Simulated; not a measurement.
C₃H₆AlClO, SMILES CC=[C](Cl)[AlH][OH], a single point from an input written key by key

Program: an electronic-structure code, Python API.

The script reads `input.yaml`:
```yaml
crystal:
  periodic: [false, false, false]
  atoms:
    - { symbol: C, position_ang: [1.8116, -1.1215, 0.6552] }
    - { symbol: C, position_ang: [0.494, -0.2905, 0.4839] }
    - { symbol: C, position_ang: [0.0318, 0.1493, -0.7226] }
    - { symbol: Cl, position_ang: [1.0192, -0.1584, -2.2051] }
    - { symbol: Al, position_ang: [-1.6102, 1.1749, -0.8642] }
    - { symbol: O, position_ang: [-2.5876, 1.5682, 0.6611] }
    - { symbol: H, position_ang: [1.7242, -2.0197, 0.0684] }
    - { symbol: H, position_ang: [2.6688, -0.4636, 0.2816] }
    - { symbol: H, position_ang: [1.9209, -1.3082, 1.7564] }
    - { symbol: H, position_ang: [-0.0778, -0.0666, 1.402] }
    - { symbol: H, position_ang: [-2.1319, 1.6891, -2.2513] }
    - { symbol: H, position_ang: [-3.1861, 0.7919, 0.7684] }
basis:
  gaussian: { orbitals: def2-SVP }
hamiltonian:
  xc: { name: wB97M-V }
```

The cells in order, each with its output:

In [1]:
```python
import dft as az

session = az.Session.from_deck('input.yaml')
summary = session.plan(threads=1).execute().report
```

In [2]:
```python
for key in ('converged', 'free_energy_ev', 'reference_energy_ev', 'n_frozen', 'n_occupied', 'n_virtual'):
    print(f'{key:22s} {summary[key]}')
symbols = ['C', 'C', 'C', 'Cl', 'Al', 'O', 'H', 'H', 'H', 'H', 'H', 'H']
```
```text
converged              True
free_energy_ev         -24362.553747084312
reference_energy_ev    -24362.553747084312
n_frozen               0
n_occupied             [31, 31]
n_virtual              [91, 91]
```

The settings weren't tested for convergence. The geometry is a force-field or estimated start, not a minimum of this method, and the basis set is short of its limit. The whole script took 9.2 s on 1 thread of Intel(R) Xeon(R) 6975P-C (Granite Rapids), with other jobs on the host, peak memory 0.4 GiB.

(Lines on the test bed's own set-up are left out of the output.)
